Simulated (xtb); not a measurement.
**C2H10GeP2 (SMILES PCC[PH][GeH3]): GFN2-xTB**

We compute a structure relaxation of C2H10GeP2. 

Program for the calculation: xtb 6.7.1.

5 further runs of the same task are left out: 4 that didn't finish, 1 set aside as unsound or not needed.

### Step 1. The system as given

C2H10GeP2: 15 atoms, total charge 0, spin state singlet. As SMILES, `PCC[PH][GeH3]`. Geometry: a GFN2-xTB relaxation, a rough one for these elements and not checked as a minimum. This is one conformer, not always the lowest. The run starts from this shape.

Bond lengths: P1–C2 1.858 Å, C2–C3 1.524 Å, C3–P4 1.880 Å, P4–Ge5 2.303 Å, P1–H6 1.400 Å, P1–H7 1.400 Å, C2–H8 1.095 Å, C2–H9 1.096 Å, C3–H10 1.094 Å, C3–H11 1.094 Å, P4–H12 1.395 Å, Ge5–H13 1.508 Å, Ge5–H14 1.499 Å, Ge5–H15 1.502 Å. Some angles: P1–C2–C3 115.9°, C2–C3–P4 112.5°, C3–P4–Ge5 100.0°, P1–C2–H8 106.6°, P1–C2–H9 107.1°, C3–C2–H8 110.1°, C3–C2–H9 109.6°, C2–P1–H6 95.5°, C2–P1–H7 95.1°, C2–C3–H10 110.1°.

### Step 2. A geometry optimisation at GFN2-xTB

.CHRG reads:

```
0
```

.UHF reads:

```
0
```

coord reads:

```
$coord
     -1.735770137253      1.111536906505      4.006805199305  p
      0.965272104459     -1.040067464472      3.376543742220  c
      1.895678761918     -1.127183838817      0.652409047266  c
     -0.594073201799     -2.294543255043     -1.596327246516  p
     -1.436172957454      1.380747290219     -3.768151687026  ge
     -0.877267558835      3.062150006866      2.439787604982  h
     -3.272155271096      0.125326636585      2.092323662447  h
      0.372162662984     -2.926033034109      3.986717410600  h
      2.513713690977     -0.452362639713      4.620399271971  h
      2.589246044178      0.733383811706      0.078215764298  h
      3.471653658072     -2.461179304713      0.536795602961  h
      1.127146044294     -3.049432150047     -3.445235286850  h
      0.856990797518      2.991058510058     -4.289810583729  h
     -2.630404279173      0.853853852151     -6.283093699984  h
     -3.246001461531      3.092763570085     -2.407378801945  h
$end
```

Started as:

```sh
xtb coord --opt vtight > out.txt 2> xtb.err
```

What it wrote:

```text
* xtb version 6.7.1
[...]
          :  # basis functions                  48          :
[...]
          :  # electrons                        32          :
[...]
          :  Hamiltonian                  GFN2-xTB          :
[...]
          :  net charge                          0          :
          :  unpaired electrons                  0          :
[...]
   *** convergence criteria satisfied after 12 iterations ***
[...]
   *** GEOMETRY OPTIMIZATION CONVERGED AFTER 77 ITERATIONS ***
[...]
   *** convergence criteria satisfied after 3 iterations ***
[...]
         ::                     SUMMARY                     ::
         :::::::::::::::::::::::::::::::::::::::::::::::::::::
         :: total energy             -16.324971324280 Eh    ::
         :: gradient norm              0.000035810849 Eh/a0 ::
         :: HOMO-LUMO gap              4.859720434889 eV    ::
         ::.................................................::
         :: SCC energy               -16.470349576245 Eh    ::
         :: -> isotropic ES           -0.000310596471 Eh    ::
         :: -> anisotropic ES          0.001326059353 Eh    ::
         :: -> anisotropic XC          0.008241369714 Eh    ::
         :: -> dispersion             -0.012554276976 Eh    ::
         :: repulsion energy           0.145378251965 Eh    ::
         :: add. restraining           0.000000000000 Eh    ::
         :: total charge               0.000000000000 e     ::
         :::::::::::::::::::::::::::::::::::::::::::::::::::::
[...]
        16        2.0000           -0.3895184             -10.5993 (HOMO)
        17                         -0.2109269              -5.7396 (LUMO)
[...]
     #   Z          covCN         q      C6AA      α(0)
     1  15 p        2.933    -0.109   165.237    23.095
     2   6 c        3.797    -0.055    21.574     6.614
     3   6 c        3.784    -0.052    21.518     6.607
     4  15 p        2.909    -0.111   165.347    23.104
     5  32 ge       3.754     0.107   169.604    23.377
     6   1 h        0.977     0.038     2.467     2.455
     7   1 h        0.977     0.058     2.221     2.329
     8   1 h        0.926     0.051     2.303     2.373
     9   1 h        0.925     0.045     2.381     2.413
    10   1 h        0.924     0.044     2.390     2.418
    11   1 h        0.925     0.043     2.415     2.430
    12   1 h        0.977     0.047     2.353     2.397
    13   1 h        0.936    -0.035     3.733     3.021
    14   1 h        0.938    -0.035     3.739     3.023
[...]
molecular dipole:
                 x           y           z       tot (Debye)
 q only:        0.360      -0.091       0.062
   full:        0.837      -0.153      -0.243       2.249
molecular quadrupole (traceless):
[...]
          | TOTAL ENERGY              -16.324971324280 Eh   |
          | GRADIENT NORM               0.000035810849 Eh/α |
          | HOMO-LUMO GAP               4.859720434889 eV   |
           -------------------------------------------------
[...]
```

Standard error:

```text
normal termination of xtb
```

Run time: 0.71 s. Hardware: 1 thread of Intel Xeon at 2.70GHz, shared host.

Step by step:

```csv
step,energy from the first frame kept (eV)
0,0.0000
4,-0.0012
8,-0.0023
12,-0.0035
16,-0.0045
20,-0.0054
24,-0.0056
28,-0.0059
32,-0.0061
36,-0.0062
40,-0.0063
44,-0.0064
48,-0.0065
52,-0.0065
56,-0.0066
60,-0.0066
64,-0.0066
68,-0.0066
72,-0.0067
76,-0.0067
```

After the run. Bond lengths: P1–C2 1.858 Å, C2–C3 1.524 Å, C3–P4 1.878 Å, P4–Ge5 2.304 Å, P1–H6 1.401 Å, P1–H7 1.400 Å, C2–H8 1.095 Å, C2–H9 1.096 Å, C3–H10 1.094 Å, C3–H11 1.095 Å, P4–H12 1.395 Å, Ge5–H13 1.509 Å, Ge5–H14 1.500 Å, Ge5–H15 1.502 Å. Some angles: P1–C2–C3 116.0°, C2–C3–P4 112.9°, C3–P4–Ge5 100.6°, P1–C2–H8 106.5°, P1–C2–H9 107.1°, C3–C2–H8 110.2°, C3–C2–H9 109.5°, C2–P1–H6 95.6°, C2–P1–H7 95.0°, C2–C3–H10 110.2°.

### Step 3. What came out

At GFN2-xTB:

| quantity | value |
| --- | --- |
| total energy at the end | -16.32497 Eh |
| dipole moment | 2.25 D |
| HOMO energy | -10.60 eV |
| LUMO energy | -5.74 eV |
| HOMO–LUMO gap | 4.86 eV |
| dispersion energy | -32.96 kJ/mol |
| mean polarisability (D4 model) | 108.7 bohr³ |

**Reading.** At the final geometry: Bond lengths: P1–C2 1.858 Å, C2–C3 1.524 Å, C3–P4 1.878 Å, P4–Ge5 2.304 Å, P1–H6 1.401 Å, P1–H7 1.400 Å, C2–H8 1.095 Å, C2–H9 1.096 Å, C3–H10 1.094 Å, C3–H11 1.095 Å, P4–H12 1.395 Å, Ge5–H13 1.509 Å, Ge5–H14 1.500 Å, Ge5–H15 1.502 Å. Some angles: P1–C2–C3 116.0°, C2–C3–P4 112.9°, C3–P4–Ge5 100.6°, P1–C2–H8 106.5°, P1–C2–H9 107.1°, C3–C2–H8 110.2°, C3–C2–H9 109.5°, C2–P1–H6 95.6°, C2–P1–H7 95.0°, C2–C3–H10 110.2°. The optimisation took 77 steps and changed the energy by -0.007 eV.
